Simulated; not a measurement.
# W2Cl10 in a box: magnetic states

The task, for W2Cl10 in a box: compare magnetic states.

Computed with an electronic-structure code (DFT PBE, scalar-relativistic, plane waves, PAW, unless a step's input says otherwise).

### 1 The starting structure

The structure is monoclinic, space group P2/m (No. 10). Conventional cell: a = 18.000 Å, b = 18.000 Å, c = 18.000 Å, α = 90.00°, β = 90.00°, γ = 90.00°. Around W (site symmetry 2) lie 6 Cl at 2.27 to 2.53 Å. Cl (site symmetry 1) has 1 W at 2.27 Å as nearest neighbours. Cl (site symmetry m) has 2 W at 2.53 Å as nearest neighbours.

As a file:

```cif
data_structure
_symmetry_space_group_name_H-M 'P 1'
_symmetry_Int_Tables_number 1
_cell_length_a 18.0000
_cell_length_b 18.0000
_cell_length_c 18.0000
_cell_angle_alpha 90.000
_cell_angle_beta 90.000
_cell_angle_gamma 90.000
_cell_volume 5832.00
loop_
_atom_site_label
_atom_site_type_symbol
_atom_site_fract_x
_atom_site_fract_y
_atom_site_fract_z
_atom_site_occupancy
W1 W 0.50010 0.60632 0.50001 1
W2 W 0.50010 0.39368 0.50001 1
Cl1 Cl 0.58752 0.59411 0.41025 1
Cl2 Cl 0.58752 0.40589 0.41025 1
Cl3 Cl 0.56653 0.69107 0.56517 1
Cl4 Cl 0.43464 0.50000 0.43587 1
Cl5 Cl 0.43329 0.30891 0.43509 1
Cl6 Cl 0.43329 0.69109 0.43509 1
Cl7 Cl 0.41244 0.40617 0.58957 1
Cl8 Cl 0.41244 0.59383 0.58957 1
Cl9 Cl 0.56562 0.50000 0.56396 1
Cl10 Cl 0.56653 0.30893 0.56517 1
```

### 2 Relaxing the atoms: W2Cl10 in a box, no spin

The input, input.yaml:

```yaml
crystal:
  lattice:
    - [18.0, 0.0, 0.0]
    - [0.0, 18.0, 0.0]
    - [0.0, 0.0, 18.0]
  atoms:
    - { symbol: W, position: [0.50009514, 0.60632422, 0.50000875] }
    - { symbol: W, position: [0.50009514, 0.39367578, 0.50000875] }
    - { symbol: Cl, position: [0.58751603, 0.594114, 0.41025192] }
    - { symbol: Cl, position: [0.58751603, 0.405886, 0.41025192] }
    - { symbol: Cl, position: [0.56652836, 0.69107289, 0.56516842] }
    - { symbol: Cl, position: [0.43463869, 0.5, 0.43586681] }
    - { symbol: Cl, position: [0.43329481, 0.30891206, 0.43508831] }
    - { symbol: Cl, position: [0.43329481, 0.69108794, 0.43508831] }
    - { symbol: Cl, position: [0.41243536, 0.40616706, 0.58957136] }
    - { symbol: Cl, position: [0.41243536, 0.59383294, 0.58957136] }
    - { symbol: Cl, position: [0.56562192, 0.5, 0.56395569] }
    - { symbol: Cl, position: [0.56652836, 0.30892711, 0.56516842] }
scf:
  occupations: { method: gaussian, width: 0.05 }
output:
  forces: true
  stress: false
  eigenvalues: true
  write_density: true
  write_potential: true
  elf: true
  volumetric_format: npy
hamiltonian:
  xc: pbe
relax:
  f_tol: 0.01
kpoints:
  mp_grid: { grid: [1, 1, 1] }
```

The run is started by

```
dft run input.yaml --threads 8 --pin off --max-ram 24576MiB --backend cpu --events-out ev --progress --plain --runs-dir out
```

Log:

```text
Warning: RAYON_NUM_THREADS=8 ignored (pool sized by the plan → 8); use --threads N
Engine: dft, x86_64-unknown-linux-gnu
Pseudopotentials: kind: paw
Pseudopotential: W, paw, valence charge 14, recommended cutoff 420 eV (normal), W.paw
Pseudopotential: Cl, paw, valence charge 7, recommended cutoff 420 eV (normal), Cl.paw
Functional definition: PBE
  parameter kappa = 0.804
  parameter beta = 0.06672455060314922
  exchange = pbe_x(kappa = kappa, mu = beta*pi^2/3)
  correlation = pbe_c(beta = beta)
Crystal: 12 atoms, lattice volume = 5832.000 Å³
Basis set: ecut = 420 eV, 113801 PW (Γ), exchange–correlation on 250×250×250 points (8 copies of the dense FFT grid, shifted against one another)
Bands: 61, of which v1, the nominal top of the filled ones, is band 49 counted from 1 (48 counted from 0)
Symmetry: 2 space group operations
Space group: Pm (ITA 6), of the structure as read, at distance tolerance 1.8e-4 Å
k-points: 1
Non-local potential: W, projectors of the file, l = 0: 3, l = 1: 2, l = 2: 2, l = 3: 1
Non-local potential: Cl, projectors of the file, l = 0: 2, l = 1: 2, l = 2: 2
PAW form: soft (Blöchl's): semilocal exchange-correlation on the pseudo side does not see the compensation charge
PAW one-centre angular grid: W, 590 points (default); XC on 64 Gauss nodes
PAW one-centre angular grid: Cl, 110 points (default); XC on 64 Gauss nodes
Initial density: superposition of atomic densities (neutral atoms: chi_scale 0, normalization atom), corrected by the library's trained network
Initial wavefunctions: pseudopotential atomic-orbital guess
Functional: x = pbe(κ = 0.804, μ = 0.2195149727645171), c = pbe(β = 0.06672455060314922)
SCF iter   1: F=—  HF=-31574.330815 eV  |F-HF|=—  |Δ(HF+E_count)|=         —  Δρ=2.53e-3  dr2=3.51e-1  ethr=1.77e-3  ⟨swp⟩=7.0  Hψ=283  notcnv=0  defer=2
preconditioner: auto → LDOS  [metal: Δε(μ)=0.029 eV  Ē_g=6.349 eV  σ=0.050 eV  W_gap=0.32  n_scr=250 (ndim 8)  ℏωp=3.8 eV  f_vac=0.912  D(μ)=41.38/eV (n_scr^D=146)  β→1.0]
SCF iter   2: F=—  HF=-31574.313180 eV  |F-HF|=—  |Δ(HF+E_count)|=   1.76e-2  Δρ=4.69e-3  dr2=9.53e-1  ethr=3.58e-4  ⟨swp⟩=4.0  Hψ=131  notcnv=0  defer=3  recentre
SCF iter   3: F=—  HF=-31574.274313 eV  |F-HF|=—  |Δ(HF+E_count)|=   3.89e-2  Δρ=1.97e-3  dr2=1.96e-1  ethr=3.58e-4  ⟨swp⟩=5.0  Hψ=117  notcnv=0  defer=3
SCF iter   4: F=—  HF=-31574.250736 eV  |F-HF|=—  |Δ(HF+E_count)|=   2.36e-2  Δρ=1.51e-3  dr2=1.01e-1  ethr=2.00e-4  ⟨swp⟩=1.0  Hψ=71  notcnv=0  defer=3
SCF iter   5: F=—  HF=-31574.243067 eV  |F-HF|=—  |Δ(HF+E_count)|=   7.67e-3  Δρ=1.02e-3  dr2=5.52e-2  ethr=1.03e-4  ⟨swp⟩=3.0  Hψ=62  notcnv=0  defer=3
SCF iter   6: F=—  HF=-31574.241668 eV  |F-HF|=—  |Δ(HF+E_count)|=   1.40e-3  Δρ=6.51e-4  dr2=2.82e-2  ethr=5.63e-5  ⟨swp⟩=1.0  Hψ=58  notcnv=0  defer=3
SCF iter   7: F=—  HF=-31574.240592 eV  |F-HF|=—  |Δ(HF+E_count)|=   1.08e-3  Δρ=4.74e-4  dr2=1.08e-2  ethr=2.88e-5  ⟨swp⟩=1.0  Hψ=58  notcnv=0  defer=3
SCF iter   8: F=—  HF=-31574.240038 eV  |F-HF|=—  |Δ(HF+E_count)|=   5.54e-4  Δρ=2.09e-4  dr2=3.32e-3  ethr=1.10e-5  ⟨swp⟩=1.0  Hψ=58  notcnv=0  defer=3
SCF iter   9: F=—  HF=-31574.240038 eV  |F-HF|=—  |Δ(HF+E_count)|=   3.58e-7  Δρ=1.72e-4  dr2=1.55e-3  ethr=3.39e-6  ⟨swp⟩=2.0  Hψ=59  notcnv=0  defer=3
SCF iter  10: F=—  HF=-31574.239290 eV  |F-HF|=—  |Δ(HF+E_count)|=   7.48e-4  Δρ=4.42e-5  dr2=1.15e-4  ethr=1.58e-6  ⟨swp⟩=1.0  Hψ=61  notcnv=0  defer=3
SCF iter  11: F=—  HF=-31574.239402 eV  |F-HF|=—  |Δ(HF+E_count)|=   1.12e-4  Δρ=4.13e-5  dr2=8.29e-5  ethr=1.17e-7  ⟨swp⟩=2.0  Hψ=90  notcnv=0  defer=3
SCF iter  12: F=—  HF=-31574.239413 eV  |F-HF|=—  |Δ(HF+E_count)|=   1.14e-5  Δρ=9.48e-6  dr2=3.89e-6  ethr=8.46e-8  ⟨swp⟩=1.0  Hψ=58  notcnv=0  defer=3
SCF iter  13: F=-31574.239422 eV  HF=-31574.239417 eV  |F-HF|=4.77e-6  |Δ(HF+E_count)|=   3.68e-6  Δρ=5.10e-6  dr2=1.58e-6  ethr=2.55e-9  ⟨swp⟩=28.0  Hψ=589  notcnv=0
SCF 1 converged in 13 iterations: F = -31574.239422 eV  dr2 = 1.58e-6
relax step   1: F+E_penalty+E_count = -31574.23942188 eV  Δ(F+E_penalty+E_count) = +0.000e0 eV  max|allowed force component| = 2.215e-1 eV/Å  Δτ_max = 0.0000 Å  (13 SCF iters, dr2 threshold 2.50e-6 eV, accepted)
Initial density: handed on by an earlier stage of this run
Initial wavefunctions: those handed on with the density
iter 1 solved again at ethr=1.76e-4 eV; its pass at ethr=3.10e-3 eV (dr2=1.73e-1 eV) is discarded
SCF iter   1: F=—  HF=-31574.455069 eV  |F-HF|=—  |Δ(HF+E_count)|=         —  Δρ=1.91e-3  dr2=1.59e-1  ethr=1.76e-4  ⟨swp⟩=2.0  Hψ=249  notcnv=0  defer=3
preconditioner: auto → Resta (q_TF=auto, 1.381 Å⁻¹)  ε∞=1.4  [insulator: Δε(μ)=0.209 eV  Ē_g=6.337 eV  σ=0.050 eV  W_gap=1.00  n_scr=250 (ndim 8)  ℏωp=3.8 eV  f_vac=0.914  D(μ)=0.73/eV (n_scr^D=0)  ε∞_Penn≈1.4  vacuum switching on, ρ_ref=2.9e-3 e/Å³]
SCF iter   2: F=—  HF=-31574.445428 eV  |F-HF|=—  |Δ(HF+E_count)|=   9.64e-3  Δρ=1.16e-3  dr2=1.46e-1  ethr=1.62e-4  ⟨swp⟩=4.0  Hψ=106  notcnv=0  defer=3
preconditioner: auto → LDOS  [insulator: Δε(μ)=0.131 eV  Ē_g=6.245 eV  σ=0.050 eV  W_gap=0.94  n_scr=250 (ndim 8)  ℏωp=3.8 eV  f_vac=0.913  D(μ)=9.35/eV (n_scr^D=18)  ε∞_Penn≈1.4  β→1.0]
SCF iter   3: F=—  HF=-31574.425541 eV  |F-HF|=—  |Δ(HF+E_count)|=   1.99e-2  Δρ=4.04e-4  dr2=1.02e-2  ethr=1.49e-4  ⟨swp⟩=2.0  Hψ=68  notcnv=0  defer=3
SCF iter   4: F=—  HF=-31574.425696 eV  |F-HF|=—  |Δ(HF+E_count)|=   1.56e-4  Δρ=9.76e-5  dr2=8.55e-4  ethr=1.04e-5  ⟨swp⟩=2.0  Hψ=102  notcnv=0  defer=3
SCF iter   5: F=—  HF=-31574.425160 eV  |F-HF|=—  |Δ(HF+E_count)|=   5.36e-4  Δρ=2.92e-5  dr2=5.31e-5  ethr=8.73e-7  ⟨swp⟩=2.0  Hψ=89  notcnv=0  defer=3
SCF iter   6: F=—  HF=-31574.425229 eV  |F-HF|=—  |Δ(HF+E_count)|=   6.87e-5  Δρ=1.22e-5  dr2=7.47e-6  ethr=5.42e-8  ⟨swp⟩=2.0  Hψ=98  notcnv=0  defer=3
SCF iter   7: F=—  HF=-31574.425241 eV  |F-HF|=—  |Δ(HF+E_count)|=   1.19e-5  Δρ=9.37e-6  dr2=3.27e-6  ethr=3.13e-9  ⟨swp⟩=25.0  Hψ=616  notcnv=0
SCF iter   8: F=-31574.425243 eV  HF=-31574.425242 eV  |F-HF|=1.37e-6  |Δ(HF+E_count)|=   1.24e-6  Δρ=2.69e-6  dr2=4.84e-7  ethr=3.13e-9  ⟨swp⟩=15.0  Hψ=498  notcnv=0
SCF 2 converged in 8 iterations: F = -31574.425243 eV  dr2 = 4.84e-7
relax step   2: F+E_penalty+E_count = -31574.42524345 eV  Δ(F+E_penalty+E_count) = -1.858e-1 eV  max|allowed force component| = 1.248e0 eV/Å  Δτ_max = 0.1054 Å  (8 SCF iters, dr2 threshold 3.07e-6 eV, accepted)
iter 1 solved again at ethr=3.40e-4 eV; its pass at ethr=3.10e-3 eV (dr2=3.34e-1 eV) is discarded
SCF iter   1: F=—  HF=-31574.731440 eV  |F-HF|=—  |Δ(HF+E_count)|=         —  Δρ=3.08e-3  dr2=3.24e-1  ethr=3.40e-4  ⟨swp⟩=2.0  Hψ=241  notcnv=0  defer=3
preconditioner: auto → Resta (q_TF=auto, 1.381 Å⁻¹)  ε∞=1.4  [insulator: Δε(μ)=0.554 eV  Ē_g=6.345 eV  σ=0.050 eV  W_gap=1.00  n_scr=250 (ndim 8)  ℏωp=3.8 eV  f_vac=0.915  D(μ)=0.00/eV (n_scr^D=0)  ε∞_Penn≈1.4  vacuum switching on, ρ_ref=2.9e-3 e/Å³]
SCF iter   2: F=—  HF=-31574.704107 eV  |F-HF|=—  |Δ(HF+E_count)|=   2.73e-2  Δρ=1.76e-3  dr2=1.09e-1  ethr=3.31e-4  ⟨swp⟩=3.0  Hψ=109  notcnv=0  defer=3
SCF iter   3: F=—  HF=-31574.713920 eV  |F-HF|=—  |Δ(HF+E_count)|=   9.81e-3  Δρ=9.33e-4  dr2=9.55e-2  ethr=1.11e-4  ⟨swp⟩=3.0  Hψ=108  notcnv=0  defer=7
SCF iter   4: F=—  HF=-31574.702002 eV  |F-HF|=—  |Δ(HF+E_count)|=   1.19e-2  Δρ=4.34e-4  dr2=2.25e-2  ethr=9.75e-5  ⟨swp⟩=2.0  Hψ=90  notcnv=0  defer=7
SCF iter   5: F=—  HF=-31574.699149 eV  |F-HF|=—  |Δ(HF+E_count)|=   2.85e-3  Δρ=1.55e-4  dr2=6.26e-4  ethr=2.29e-5  ⟨swp⟩=2.0  Hψ=85  notcnv=0  defer=7
SCF iter   6: F=-31574.699214 eV  HF=-31574.699221 eV  |F-HF|=7.61e-6  |Δ(HF+E_count)|=   7.26e-5  Δρ=5.54e-5  dr2=8.18e-5  ethr=9.93e-8  ⟨swp⟩=22.0  Hψ=679  notcnv=0
SCF 3 converged in 6 iterations: F = -31574.699214 eV  dr2 = 8.18e-5
relax step   3: F+E_penalty+E_count = -31574.69921373 eV  Δ(F+E_penalty+E_count) = -2.740e-1 eV  max|allowed force component| = 4.805e-1 eV/Å  Δτ_max = 0.1943 Å  (6 SCF iters, dr2 threshold 9.73e-5 eV, accepted)
[... 8 lines left out ...]
relax step   4: F+E_penalty+E_count = -31574.73864913 eV  Δ(F+E_penalty+E_count) = -3.944e-2 eV  max|allowed force component| = 1.844e-1 eV/Å  Δτ_max = 0.0683 Å  (6 SCF iters, dr2 threshold 3.42e-5 eV, accepted)
[... 8 lines left out ...]
relax step   5: F+E_penalty+E_count = -31574.75447727 eV  Δ(F+E_penalty+E_count) = -1.583e-2 eV  max|allowed force component| = 4.142e-2 eV/Å  Δτ_max = 0.0337 Å  (6 SCF iters, dr2 threshold 5.01e-6 eV, accepted)
[... 8 lines left out ...]
relax step   6: F+E_penalty+E_count = -31574.75503428 eV  Δ(F+E_penalty+E_count) = -5.570e-4 eV  max|allowed force component| = 3.726e-3 eV/Å  Δτ_max = 0.0073 Å  (6 SCF iters, dr2 threshold 1.07e-7 eV, accepted)
iter 1 solved again at ethr=6.95e-11 eV; its pass at ethr=3.10e-3 eV (dr2=6.81e-8 eV) is discarded
SCF iter   1: F=—  HF=-31574.754963 eV  |F-HF|=—  |Δ(HF+E_count)|=         —  Δρ=1.42e-6  dr2=6.84e-8  ethr=6.95e-11  ⟨swp⟩=1.0  Hψ=150  notcnv=0
preconditioner: auto → Resta (q_TF=auto, 1.381 Å⁻¹)  ε∞=1.4  [insulator: Δε(μ)=0.551 eV  Ē_g=6.384 eV  σ=0.050 eV  W_gap=1.00  n_scr=250 (ndim 8)  ℏωp=3.8 eV  f_vac=0.915  D(μ)=0.00/eV (n_scr^D=0)  ε∞_Penn≈1.4  vacuum switching on, ρ_ref=3.0e-3 e/Å³]
SCF iter   2: F=-31574.755034 eV  HF=-31574.755034 eV  |F-HF|=5.96e-8  |Δ(HF+E_count)|=   7.16e-5  Δρ=9.35e-7  dr2=8.42e-8  ethr=6.95e-11  ⟨swp⟩=11.0  Hψ=485  notcnv=0
SCF 7 converged in 2 iterations: F = -31574.755034 eV  dr2 = 8.42e-8
relax step   7: F+E_penalty+E_count = -31574.75503425 eV  Δ(F+E_penalty+E_count) = +3.228e-8 eV  max|allowed force component| = 3.975e-3 eV/Å  Δτ_max = 0.0000 Å  (2 SCF iters, accepted)
WARN: The output density's exchange-correlation potential varies sharply where the density is thin. Do not read a vacuum level from v_tot or v_xc, or from such a field of the output density. On a cell that repeats whose density bears no net charge and no dipole along the vacuum's axis use v_es (v_loc + v_h of the components); under efield.dipole_correction with no amplitude use v_es + v_field, which holds any external_charges[].barrier, or the levels of the report's work_function block, which leave it out; under a non-zero efield.amplitude the vacuum is tilted and has no level; on a cell that repeats and bears such a dipole with no correction it is tilted too, and efield.dipole_correction with no amplitude gives each side of its ramp a level where efield: is served; in a cell that repeats whose density bears a net charge (total_charge, or a fill off its count) it is curved and has none; of a slab under crystal.periodic whose density bears no net charge use v_es, which has a level on each side, short of where the two are joined; of another it falls or rises all the way out and has none; of a slab beside external_charges read slab_vacuum_level instead, which it has where they leave it neutral. The grid or the basis barely resolves most such structure, and the values can differ between equally converged runs; as a rule a tighter scf.convergence.dr2_threshold does not remove it. Where the density itself ripples (under the LDA too) a higher basis.ecutwfc lessens it. The files hold the spikes' plane waves up to the density's cutoff. Files: v_tot_of_output_density and the like, and their columns of v_z.tsv (output.write_potential); v_xc_of_output_density and the like, and their columns of v_comp_z.tsv (output.write_potential_components). Measured: with its Gaussian average of σ = 0.25 Å subtracted twice, the exchange-correlation potential is over 0.1 eV at 6 of the grid points where the equally averaged density (valence and model cores) is under 1e-3 e/Å³, and 0.202 eV at the most among them, at an averaged density of 8.7e-8 e/Å³. The input density's (outcome.potential() and, of a run that writes arrays, v_tot and v_xc) is over 0.1 eV, so measured, at 6 points of its own thin density, 0.121 eV at the most. See output.write_potential in the manual, Limitations
SCF converged after 2 iterations
Free energy (F): -31574.755034 eV
Harris-Foulkes:  -31574.755034 eV  (|F-HF|=5.96e-8)
Internal energy: -31574.755034 eV  (E = F + TS)
E sigma→0 (E₀):  -31574.755034 eV
Fermi energy:    -5.479417 eV
--- Per-component energies (eV) ---
  E_band       = -1840.730593
  E_kinetic    = 2495.446176
  E_local      = -31502.042286  (includes V_loc(G=0)·N_el)
  E_nonlocal   = 283.692039
  E_hartree    = 14390.984128
  E_xc         = -1595.577237
  E_vxc        = -1684.771310  (∫ρ·V_xc dr)
  E_paw        = -23714.862214  (= ΣΔE_a)
  E_vpaw       = -215.048916  (= ΣTr[D̂ρ^β])
  E_aug_tail   = 0.000796  (compensation charges beyond the density's cutoff)
  E_ewald      = 8067.603564
  E_smearing   = -0.000000  (= −TS)
  E_closure    = -0.000000  (closes the sum)
  Σ components = -31574.755034   (vs F -31574.755034, Δ=0.00e0)
--- Forces (eV/Å), atoms counted from 1 ---
  atom   1  W     -0.00008152    -0.00121412    -0.00012241
  atom   2  W     -0.00008152     0.00121412    -0.00012241
  atom   3  Cl     0.00358590    -0.00064476    -0.00375989
  atom   4  Cl     0.00358590     0.00064476    -0.00375989
  atom   5  Cl     0.00209440    -0.00019785     0.00200031
  atom   6  Cl     0.00201013     0.00000000     0.00173316
  atom   7  Cl    -0.00207948     0.00031099    -0.00222379
  atom   8  Cl    -0.00207948    -0.00031099    -0.00222379
  atom   9  Cl    -0.00367049     0.00024171     0.00397632
  atom  10  Cl    -0.00367049    -0.00024171     0.00397632
  atom  11  Cl    -0.00174020     0.00000000    -0.00145351
  atom  12  Cl     0.00209440     0.00019785     0.00200031
  max |Σ_I F_I| component: 3.24e-5 eV/Å
--- Band table (eV) ---
  k-point 0: bands = ["-81.2692", "-81.2658", "-45.6930", "-45.6849", "-45.3286", "-45.3162", "-45.3025", "-45.2343", "-21.6923", "-21.2546", "-20.9410", "-20.9363", "-20.7022", "-20.3845", "-20.2512", "-20.1966", "-20.0865", "-20.0833", "-11.4960", "-11.3213", "-11.0364", "-10.8667", "-10.7979", "-10.7120", "-10.5417", "-10.5127", "-9.7235", "-9.7093", "-9.6437", "-9.6300", "-9.6229", "-9.4871", "-9.1826", "-9.1068", "-8.8853", "-8.5938", "-8.2334", "-8.1886", "-8.1737", "-8.0188", "-7.8614", "-7.6957", "-7.4675", "-7.4306", "-7.3959", "-7.3724", "-7.1682", "-7.1115", "-5.7548", "-5.2040", "-5.0211", "-4.8679", "-4.6653", "-4.2134", "-2.3965", "-1.9664", "-1.8046", "-1.7981", "-0.2482", "0.4247", "0.4633"]
--- Relaxed structure (7 steps of the walk, 7 accepted, 0 SCFs on fresh bases) ---
  F+E_penalty+E_count = -31574.75503425 eV   max|allowed force component| = 3.975e-3 eV/Å
  atoms:
    - { symbol: W, position: [0.500001108760981, 0.589183766944996, 0.49999908176337804] }
    - { symbol: W, position: [0.500001108760981, 0.41081623305500387, 0.49999908176337804] }
    - { symbol: Cl, position: [0.5885048585103694, 0.5857272772992608, 0.4093682453005976] }
    - { symbol: Cl, position: [0.5885048585103694, 0.4142727227007392, 0.4093682453005976] }
    - { symbol: Cl, position: [0.5642392827836795, 0.6803302323922199, 0.5627408373759362] }
    - { symbol: Cl, position: [0.42555236314216954, 0.5, 0.42729386385708945] }
    - { symbol: Cl, position: [0.43576141092544507, 0.3196600706847513, 0.43727284489508916] }
    - { symbol: Cl, position: [0.43576141092544507, 0.6803399293152486, 0.43727284489508916] }
    - { symbol: Cl, position: [0.41149214173747534, 0.4142835328759707, 0.5906241320764458] }
    - { symbol: Cl, position: [0.41149214173747534, 0.5857164671240292, 0.5906241320764458] }
    - { symbol: Cl, position: [0.5744500414219289, 0.5, 0.5726958733200167] }
    - { symbol: Cl, position: [0.5642392827836795, 0.3196697676077801, 0.5627408373759362] }
```

It took 20 s on 8 threads of AMD EPYC 9R45 (Zen 5), shared host; peak memory 3.1 GiB.

The steps of the relaxation:

```
step  energy from step 1 (eV/cell)  largest force component (eV/Å)
   1                        0.0000                          0.2215
   2                       -0.1858                          1.2479
   3                       -0.4598                          0.4805
   4                       -0.4992                          0.1844
   5                       -0.5151                          0.0414
   6                       -0.5156                          0.0037
   7                       -0.5156                          0.0040
```

Step 1 is the start.

Density in a lattice plane of the grid's cell (edges 18.00 and 18.00 Å, at 0.411 of the third edge), which holds W and Cl.

Ten even steps from '0' (0.00 e/Å³) to '9' (3.53 e/Å³):
```
000000000000000000000000
000000000000000000000000
000000000000000000000000
000000000000000000000000
000000000000000000000000
000000000000000000000000
000000000010000000000000
000000000412000000000000
000000000132310000000000
000000000006960000000000
000000000001323100000000
000000000000021400000000
000000000000001000000000
000000000000000000000000
000000000000000000000000
000000000000000000000000
000000000000000000000000
000000000000000000000000
000000000000000000000000
000000000000000000000000
```
Columns run along the first of these edges and rows up along the second, over one cell in 24 and 20 even steps from the bottom left corner. Atoms in the plane (fractional): W at (0.50, 0.50), Cl at (0.59, 0.41), Cl at (0.41, 0.59).

ELF in the same plane.

Ten even steps from '0' (0.00) to '9' (0.88):
```
000000000000000000000000
000000000000000000000000
000000000000000000000000
000000000000000000000000
000000000000000000000000
000000000121000000000000
000000002897000000000000
000000017949100000000000
000000015995421000000000
000000000016061000000000
000000000012459951000000
000000000000194971000000
000000000000079820000000
000000000000012100000000
000000000000000000000000
000000000000000000000000
000000000000000000000000
000000000000000000000000
000000000000000000000000
000000000000000000000000
```
Columns run along the first of these edges and rows up along the second, over one cell in 24 and 20 even steps from the bottom left corner. Atoms in the plane (fractional): W at (0.50, 0.50), Cl at (0.59, 0.41), Cl at (0.41, 0.59).

Both are smooth fields of the valence electrons: close to the nuclei they are not physical.

Outside the cores ELF peaks at 0.91 beside Cl, off the lines to its neighbours, 0.8 Å from Cl; 0.86 in the shell around Cl, 0.8 Å from Cl; 0.55 on the W–W line, 1.6 Å from W.

(Continued in part 2 of 2.)
